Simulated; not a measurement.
# ThN (PbO type): from the first guess to the electronic structure, part 4 of 4

Task: find the zero-pressure cell of ThN (PbO type) and describe its electrons. The start comes from a prototype table, not from a measured structure.

DFT LDA, scalar-relativistic, plane waves, PAW. The steps go on from the part before.

## (10) Bands and density of states at the final cell

The input, input.yaml:

```yaml
crystal:
  lattice:
    - [4.0866613378, 0.0, 0.0]
    - [0.0, 4.0866613378, 0.0]
    - [0.0, 0.0, 5.8185709441]
  atoms:
    - { symbol: Th, position: [0.5, 0.0, 0.1885159859] }
    - { symbol: Th, position: [0.0, 0.5, 0.8114840141] }
    - { symbol: "N", position: [0.0, 0.0, 0.0] }
    - { symbol: "N", position: [0.5, 0.5, 0.0] }
basis:
  ecutwfc: 420
  ecutrho_ratio: 4
kpoints:
  mp_grid: { grid: [8, 8, 6] }
  band_path:
    path:
      - [[0.0, 0.0, 0.0], [0.0, 0.5, 0.0], [0.5, 0.5, 0.0], [0.0, 0.0, 0.0], [0.0, 0.0, 0.5], [0.0, 0.5, 0.5], [0.5, 0.5, 0.5], [0.0, 0.0, 0.5]]
      - [[0.0, 0.5, 0.0], [0.0, 0.5, 0.5]]
      - [[0.5, 0.5, 0.0], [0.5, 0.5, 0.5]]
    npoints: 14
hamiltonian:
  xc: lda
scf:
  occupations: { method: gaussian, width: 0.05 }
  n_extra_bands: 17
output:
  forces: true
  stress: true
  eigenvalues: true
  populations: true
  hubbard: { sites: [{ species: Th, l: f }] }
  dos: { projected: true, de: 0.02, nscf_kmesh: { grid: [12, 12, 9] } }
  bader: false
  write_density: true
  write_potential: true
  elf: true
  volumetric_format: npy
```

The run is started by

```sh
dft run input.yaml --threads 4 --pin off --max-ram 4096MiB --backend cpu --events-out ev --progress --plain --runs-dir out
```

Output:

```text
Warning: RAYON_NUM_THREADS=4 ignored (pool sized by the plan → 4); use --threads N
Th: projections on atomic orbitals take those of the free atom [Xe 4f14 5d10] 5f0 6s2 6p6 6d2 7s2, of charge +0.00 (hamiltonian.pseudopotentials.projection_atoms); the dataset's partial waves leave at most 9.8e-5 of an orbital's norm unspanned inside its sphere
scf.n_extra_bands = 17 over 17 filled bands (N_el = 34.0): the run solves 34 bands
Engine: dft, aarch64-unknown-linux-gnu
Pseudopotentials: kind: paw
Pseudopotential: Th, paw, valence charge 12, recommended cutoff 420 eV (normal), Th.paw
Pseudopotential: N, paw, valence charge 5, recommended cutoff 420 eV (normal), N.paw
Functional definition: SPW92
  exchange = slater_x
  correlation = pw_c
Crystal: 4 atoms, lattice volume = 97.175 Å³
Basis set: ecut = 420 eV, 1891 PW (Γ)
Bands: 34, of which v1, the nominal top of the filled ones, is band 17 counted from 1 (16 counted from 0)
Symmetry: 16 space group operations
Space group: P4/nmm (ITA 129), of the structure as read, at distance tolerance 4.6e-5 Å
k-points: 60 of 384
Non-local potential: Th, projectors of the file, l = 0: 3, l = 1: 2, l = 2: 2, l = 3: 3
Non-local potential: N, projectors of the file, l = 0: 2, l = 1: 2, l = 2: 1
PAW form: soft (Blöchl's): semilocal exchange-correlation on the pseudo side does not see the compensation charge
PAW frozen core: Th, regenerated for the run's functional, and the local potential with it (the file was generated under x = pbe(κ = 0.804, μ = 0.2195149727645171), c = pbe(β = 0.06672455060314922))
PAW frozen core: N, regenerated for the run's functional, and the local potential with it (the file was generated under x = pbe(κ = 0.804, μ = 0.2195149727645171), c = pbe(β = 0.06672455060314922))
PAW one-centre angular grid: Th, 590 points (default); XC on 64 Gauss nodes
PAW one-centre angular grid: N, 110 points (default); XC on 64 Gauss nodes
Initial density: superposition of atomic densities (neutral atoms: chi_scale 0, normalization atom), corrected by the library's trained network
Initial wavefunctions: pseudopotential atomic-orbital guess
Functional: x = slater, c = lda
SCF iter   1: F=—  HF=-26498.049387 eV  |F-HF|=—  |Δ(HF+E_count)|=         —  Δρ=6.08e-3  dr2=2.93e-2  ethr=1.77e-3  ⟨swp⟩=4.4  Hψ=7701  notcnv=0  defer=131
preconditioner: auto → Kerker (q_TF=auto, 2.290 Å⁻¹)  [metal: Δε(μ)=0.006 eV  Ē_g=12.886 eV  σ=0.050 eV  W_gap=0.07  n_scr=20 (ndim 8)  ℏωp=20.6 eV  f_vac=0.000  D(μ)=5.93/eV (n_scr^D=58)]
SCF iter   2: F=—  HF=-26498.044362 eV  |F-HF|=—  |Δ(HF+E_count)|=   5.03e-3  Δρ=3.02e-3  dr2=6.92e-3  ethr=8.62e-5  ⟨swp⟩=2.4  Hψ=3462  notcnv=0  defer=630
SCF iter   3: F=—  HF=-26498.044051 eV  |F-HF|=—  |Δ(HF+E_count)|=   3.11e-4  Δρ=1.37e-3  dr2=2.07e-3  ethr=2.04e-5  ⟨swp⟩=2.0  Hψ=2244  notcnv=0  defer=630
SCF iter   4: F=—  HF=-26498.043926 eV  |F-HF|=—  |Δ(HF+E_count)|=   1.25e-4  Δρ=3.43e-4  dr2=1.71e-4  ethr=6.09e-6  ⟨swp⟩=2.1  Hψ=1882  notcnv=0  defer=630
SCF iter   5: F=—  HF=-26498.043918 eV  |F-HF|=—  |Δ(HF+E_count)|=   8.04e-6  Δρ=6.31e-5  dr2=5.43e-6  ethr=5.02e-7  ⟨swp⟩=2.9  Hψ=2221  notcnv=0  defer=630
SCF iter   6: F=—  HF=-26498.043919 eV  |F-HF|=—  |Δ(HF+E_count)|=   1.31e-6  Δρ=2.05e-5  dr2=8.06e-7  ethr=1.60e-8  ⟨swp⟩=2.7  Hψ=2311  notcnv=0  defer=630
SCF iter   7: F=-26498.043919 eV  HF=-26498.043919 eV  |F-HF|=2.70e-8  |Δ(HF+E_count)|=   1.07e-8  Δρ=5.67e-6  dr2=7.99e-8  ethr=2.94e-10  ⟨swp⟩=14.0  Hψ=14509  notcnv=0
SCF 1 converged in 7 iterations: F = -26498.043919 eV  dr2 = 7.99e-8
NSCF: frozen V_eff on 129 k-points
NSCF: frozen V_eff on 140 k-points
SCF converged after 7 iterations
Free energy (F): -26498.043919 eV
Harris-Foulkes:  -26498.043919 eV  (|F-HF|=2.70e-8)
Internal energy: -26498.036440 eV  (E = F + TS)
E sigma→0 (E₀):  -26498.040179 eV
Entropy (-TS):   -0.007479 eV (-1.870 meV/atom)
Fermi energy:    10.989855 eV
--- Per-component energies (eV) ---
  E_band       = -91.672014
  E_kinetic    = 716.851051
  E_local      = -1918.326885  (includes V_loc(G=0)·N_el)
  E_nonlocal   = 418.973344
  E_hartree    = 669.730582
  E_xc         = -892.217844
  E_vxc        = -510.524547  (∫ρ·V_xc dr)
  E_paw        = -23616.609989  (= ΣΔE_a)
  E_vpaw       = -138.099532  (= ΣTr[D̂ρ^β])
  E_aug_tail   = 0.000181  (compensation charges beyond the density's cutoff)
  E_ewald      = -1877.078726
  E_core_change = 0.641846  (= ΣΔE_core)
  E_smearing   = -0.007479  (= −TS)
  E_closure    = -0.000000  (closes the sum)
  Σ components = -26498.043919   (vs F -26498.043919, Δ=0.00e0)
--- Forces (eV/Å), atoms counted from 1 ---
  atom   1  Th     0.00000000     0.00000000    -0.00001465
  atom   2  Th     0.00000000     0.00000000     0.00001465
  atom   3  N      0.00000000     0.00000000     0.00000000
  atom   4  N      0.00000000     0.00000000    -0.00000000
  max |Σ_I F_I| component: 0.00e0 eV/Å
--- Stress (GPa, compression-positive) ---
        0.008472       0.000000       0.000000
        0.000000       0.008472       0.000000
        0.000000       0.000000       0.027903
  P = ⅓ Tr σ = 0.0149 GPa (0.149 kbar)
--- Band table (eV; the first three rows and the last of 60) ---
  k-point 0: bands = ["-28.4381", "-28.2626", "-7.9228", "-6.8245", "-6.8245", "-5.9883", "-5.9883", "-5.9342", "-3.1973", "-1.4647", "5.6369", "6.5512", "7.0942", "7.0942", "8.1965", "8.1965", "9.2766", "12.0840", "12.3066", "12.7710", "13.2155", "13.2155", "13.2679", "13.3965", "13.6516", "13.6516", "13.8107", "13.8107", "14.0262", "14.1277", "14.7404", "14.7404", "15.0356", "16.1850"]
  k-point 1: bands = ["-28.4371", "-28.2637", "-7.9081", "-6.8189", "-6.8189", "-5.9952", "-5.9952", "-5.9722", "-3.1968", "-1.4237", "5.6384", "6.5309", "7.1165", "7.1165", "8.1747", "8.1747", "9.3944", "12.2036", "12.3064", "12.4365", "13.2001", "13.2001", "13.3414", "13.4222", "13.6462", "13.6462", "13.8420", "13.8420", "13.9205", "14.2597", "14.7442", "14.7442", "15.0364", "16.1681"]
  k-point 2: bands = ["-28.4349", "-28.2660", "-7.8774", "-6.8075", "-6.8075", "-6.0484", "-6.0092", "-6.0092", "-3.1958", "-1.3426", "5.6394", "6.4915", "7.1647", "7.1647", "8.1270", "8.1270", "9.7209", "11.7919", "12.3060", "12.5052", "13.1706", "13.1945", "13.1945", "13.5839", "13.5940", "13.5940", "13.8271", "13.9243", "13.9243", "14.4093", "14.7484", "14.7484", "15.0487", "16.0934"]
  k-point 59: bands = ["-28.3073", "-28.3073", "-8.5514", "-8.5514", "-6.5148", "-6.5148", "-6.3647", "-6.3647", "-0.0096", "-0.0096", "6.4985", "6.4985", "7.7618", "7.7618", "8.6812", "8.6812", "11.2719", "11.2719", "11.4714", "11.4714", "12.7481", "12.7481", "13.5300", "13.5300", "13.5759", "13.5759", "13.9419", "13.9419", "14.2508", "14.2508", "14.4238", "14.4238", "15.2239", "15.2239"]
--- Löwdin populations: 4 sites ---
  site symbol       q [e]
     0     Th     11.5016
     1     Th     11.5016
     2      N      5.4247
     3      N      5.4247
  spilling = 0.004334 (of n_electrons = 34.000000)
--- Occupation matrices: 2 shells (Löwdin-built; ε = 2.00e-2, provisional) ---
  Th0 f_5F: site group C4v (4mm)
  Th0 f_5F -      Tr n = 0.3285  λ = 0.027 0.032 0.032 0.035 0.066 0.066 0.071  [4× z3 0.25 E(0.50) | 3× z(x2-y2) 0.33 E(0.67)]
  Th1 f_5F: site group C4v (4mm)
  Th1 f_5F -      Tr n = 0.3285  λ = 0.027 0.032 0.032 0.035 0.066 0.066 0.071  [4× z3 0.25 E(0.50) | 3× z(x2-y2) 0.33 E(0.67)]
  Tr n, λ and their labels are of the run-group-symmetrised matrices; stabiliser: 32 of 32 elements of G0×{1,Θ} (closed), max defect 2.0e-16 at τ = 4.2e-3
```

Wall time 19 s (4 threads of Arm Neoverse N1, shared host); peak memory 0.55 GiB.

Result: volume 24.294 Å³/atom, pressure 0.01 GPa, no gap.

From the band file, the three levels under and over the Fermi level at the path's corners (eV, zero at the Fermi level):

```csv
point,filled,empty
Γ,-2.79 -2.79 -1.71,1.09 1.32 1.78
X,-3.39 -0.61 -0.61,1.75 1.75 2.05
M,-3.23 -2.31 -2.31,0.29 0.29 0.36
Z,-2.89 -2.89 -1.00,0.39 1.32 1.81
R,-3.70 -3.38 -3.38,0.21 0.21 1.38
A,-3.23 -2.31 -2.31,0.28 0.28 0.48
```

Bands that cross the Fermi level on the path (counted from 0), with the number of crossings: 16: 5, 17: 3.

States per cell in windows of 1 eV (zero at the Fermi level), total and by projection:

```csv
from,to,total,Th 5f,Th 6d,N 2p
-7,-6,0.00,0.00,0.00,0.00
-6,-5,0.31,0.01,0.10,0.17
-5,-4,3.49,0.19,0.96,1.93
-4,-3,5.75,0.37,1.57,3.39
-3,-2,2.45,0.41,0.24,1.63
-2,-1,0.10,0.01,0.01,0.01
-1,0,1.71,0.17,0.68,0.17
0,1,2.62,0.63,1.49,0.14
1,2,3.97,2.55,1.09,0.12
2,3,15.23,13.00,1.83,0.14
```

How the shells are filled (orbitals counted by the eigenvalues of the occupation matrices):

```csv
shell,channel,electrons,over 0.8,0.2 to 0.8,under 0.2
Th 5f (atom 1),each spin,0.33,0,0,7
```

Density in a lattice plane of the grid's cell (edges 4.09 and 5.82 Å, at 0.000 of the third edge), which holds Th and N.

Values in e/Å³, 12 rows by 8 columns:
```
2.34 1.12 0.27 0.11 0.10 0.11 0.27 1.12
0.41 0.27 0.11 0.05 0.04 0.05 0.11 0.27
0.11 0.08 0.05 0.04 0.03 0.04 0.05 0.08
0.05 0.05 0.04 0.04 0.03 0.04 0.04 0.05
0.05 0.05 0.04 0.04 0.04 0.04 0.04 0.05
0.05 0.05 0.05 0.06 0.06 0.06 0.05 0.05
0.05 0.05 0.09 0.19 0.25 0.19 0.09 0.05
0.05 0.07 0.27 0.93 1.32 0.93 0.27 0.07
0.11 0.14 0.66 1.53 0.99 1.53 0.66 0.14
0.41 0.36 0.84 1.36 0.62 1.36 0.84 0.36
2.34 1.22 0.67 1.40 1.61 1.40 0.67 1.22
3.58 2.24 0.48 0.42 0.62 0.42 0.48 2.24
```
Columns run along the first of these edges and rows up along the second, over one cell in 8 and 12 even steps from the bottom left corner. Atoms in the plane (fractional): Th at (0.50, 0.19), N at (0.00, 0.00).

ELF in the same plane.

Ten even steps from ' ' (0.01) to '@' (0.86):
```
==**@@@@**::..::::::..::**@@@@**
@@@@@@%%**::          ::**%%@@@@
%%%%%%**==::..      ..::==**%%%%
++++==--::....      ....::--==++
::::::......................::::
............::::--::::..........
......::::--==========--::::....
------====++++++==++++++====----
++++++++++==----------==++++++++
****++==--::..........::--==++**
++==--::..................::--==
--::......::==========::......::
........--**%%%%%%%%%%**--......
..    ::**@@@@@@%%@@@@@@**::    
::....::##@@%%--..--%%@@##::....
++==::::##%%==      ==%%##::::==
%%##++--**%%**..  ..**%%**--++##
@@@@%%====##%%##**##%%##====%%@@
==**%%##==++%%@@@@@@%%++==##%%**
  --%%%%++::==**%%**==::++%%%%--
```
Columns run along the first of these edges and rows up along the second, over one cell in 16 and 20 even steps from the bottom left corner. Atoms in the plane (fractional): Th at (0.50, 0.19), N at (0.00, 0.00).

Both are smooth fields of the valence electrons: close to the nuclei they are not physical.

The highest ELF values outside the cores: 0.83 in the shell around N, 0.7 Å from N; 0.57 between the atoms, 2.7 Å from Th.

## (11) Results

What follows sums up all 4 parts. Changes of volume or cell count from the first structure of part 1.

| quantity | value |
| --- | --- |
| space group | P4/nmm (No. 129) |
| conventional cell | a = 4.087 Å, b = 4.087 Å, c = 5.819 Å, α = 90.00°, β = 90.00°, γ = 90.00° |
| volume | 24.294 Å³/atom |
| pressure | 0.01 GPa |
| gap | none (metal) |
| states at the Fermi level | about 2.7 (mean within 0.5 eV; 3.4 at the level itself) per eV per cell |
| highest ELF outside the cores | 0.83, about 0.7 Å from N |

What this shows: Over the 7 runs shown the cell moved from 27.15 to 24.29 Å³/atom, a change of -10.5 %, where the pressure is zero within 0.01 GPa. Relaxing shape and atoms at fixed volume gained 716 meV/atom in step 3. There is no gap at this level of theory; the largest share of the states at the Fermi level is Th 6d (61 % of the projected weight). Spin–orbit coupling is left out, though the cell holds Th; in elements this heavy it can shift levels and gaps by tenths of an eV. No dispersion term is included, so distances between weakly bound layers or units are the least certain numbers.
